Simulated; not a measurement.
# LuGeO: what a guessed cell relaxes into, part 3 of 3

The task: take a trial cell of LuGeO to zero force and stress.

DFT PBE, scalar-relativistic, plane waves, PAW. The steps go on from the part before.

### Step 4. Relaxation on the finer mesh

The end of the coarse run is made exact in the group found at a tolerance of 0.06 Å and reduced to its primitive cell.

input.yaml reads:

```yaml
crystal:
  lattice:
    - [3.1188984092, 0.0, 0.0]
    - [0.0, 3.1188984092, 0.0]
    - [0.0, 0.0, 6.0074102402]
  atoms:
    - { symbol: Lu, position: [0.5, 0.5, 0.5] }
    - { symbol: Ge, position: [0.5, 0.5, 0.0] }
    - { symbol: O, position: [0.0, 0.0, 0.5] }
basis:
  ecutwfc: 420
kpoints:
  mp_grid: { grid: [14, 14, 8] }
hamiltonian:
  xc: pbe
scf:
  occupations: { method: gaussian, width: 0.1 }
output:
  forces: true
  stress: true
  eigenvalues: true
relax:
  adjacent_minimum: "off"
  f_tol: 0.01
  max_steps: 80
  cell: { stress_tol: 0.05 }
```

Started as:

```
$ dft run input.yaml --threads 1 --pin off --max-ram 2048MiB --backend cpu --events-out ev --progress --plain --runs-dir out
```

What it wrote (excerpt; [...] marks lines left out):

```text
Warning: RAYON_NUM_THREADS=1 ignored (pool sized by the plan → 1); use --threads N
[...]
Pseudopotentials: kind: paw
Pseudopotential: Lu, paw, valence charge 25, recommended cutoff 420 eV (normal), Lu.paw
Pseudopotential: Ge, paw, valence charge 14, recommended cutoff 420 eV (normal), Ge.paw
Pseudopotential: O, paw, valence charge 6, recommended cutoff 420 eV (normal), O.paw
Functional definition: PBE
[...]
Crystal: 3 atoms, lattice volume = 58.437 Å³
[...]
  F+E_penalty+E_count = -19597.31968971 eV   max|allowed force component| = 4.470e-29 eV/Å   (the final SCF, on the basis selected at the relaxed cell)
  cell:  # Å, volume = 58.7646 Å³
    - [3.1227917754860814, -3.3860486483004474e-35, 0.0]
    - [-3.3860486483004474e-35, 3.1227917754860814, 0.0]
    - [0.0, 0.0, 6.026012097398788]
  atoms:
    - { symbol: Lu, position: [0.49999999999999994, 0.49999999999999994, 0.5] }
    - { symbol: Ge, position: [0.49999999999999994, 0.49999999999999994, 0.0] }
    - { symbol: O, position: [3.3769709690766335e-36, 7.638386715768578e-37, 0.5] }
```

Run time: 81 s. Hardware: 1 thread of Arm Neoverse V1, shared host; peak memory 0.51 GiB.

The steps of the relaxation:

| step | energy from step 1 (eV/cell) | largest force component (eV/Å) | pressure (GPa) | volume (Å³) |
| --- | --- | --- | --- | --- |
| 1 | 0.0000 | 0.0000 | 0.46 | 58.44 |
| 2 | 0.0003 | 0.0000 | -0.11 | 58.86 |
| 3 | 0.0001 | 0.0000 | 0.00 | 58.76 |
| 4 | -0.0005 | 0.0000 | 0.01 | 58.76 |

Step 1 is the start. Step 4 repeats the geometry before it on a plane-wave basis chosen anew for that cell, so its energy need not be comparable with the rows above.

|  | before | after | change |
| --- | --- | --- | --- |
| a (Å) | 3.119 | 3.123 | +0.1 % |
| b (Å) | 3.119 | 3.123 | +0.1 % |
| c (Å) | 6.007 | 6.026 | +0.3 % |
| volume (Å³/atom) | 19.48 | 19.59 | +0.6 % |
| shortest distance (Å) | 2.205 | 2.208 | +0.1 % |
| space group (0.01 Å) | P4/mmm | P4/mmm | same |

The run keeps the 16 symmetry operations of the start, so it could not have lowered the symmetry.

### Step 5. Summary of results

What follows sums up all 3 parts. Changes of volume or cell count from the first structure of part 1.

```
                                                              quantity                                                                      value
                                symmetry at the end (tolerance 0.05 Å)                                               space group P4/mmm (No. 123)
                                                     conventional cell  a = 3.123 Å, b = 3.123 Å, c = 6.026 Å, α = 90.00°, β = 90.00°, γ = 90.00°
                                                                volume                                                              19.59 Å³/atom
energy over the elements (uncorrected; H, N, O, F and Cl as molecules)                                                              -1.65 eV/atom
                                                       gap on the mesh                                                               none (metal)
```

The space group P4/mmm (No. 123) is kept, and the volume per atom grows by 17.5 % from the first guess. A negative formation energy is needed for stability but isn't enough; other structures and compounds were not set against it here. No finished test with a distortion of lower symmetry is shown, so the end may be a saddle point. Spin-orbit coupling is left out for Lu. The final runs have no spin polarisation, so no magnetic state was tried and one may lie lower.
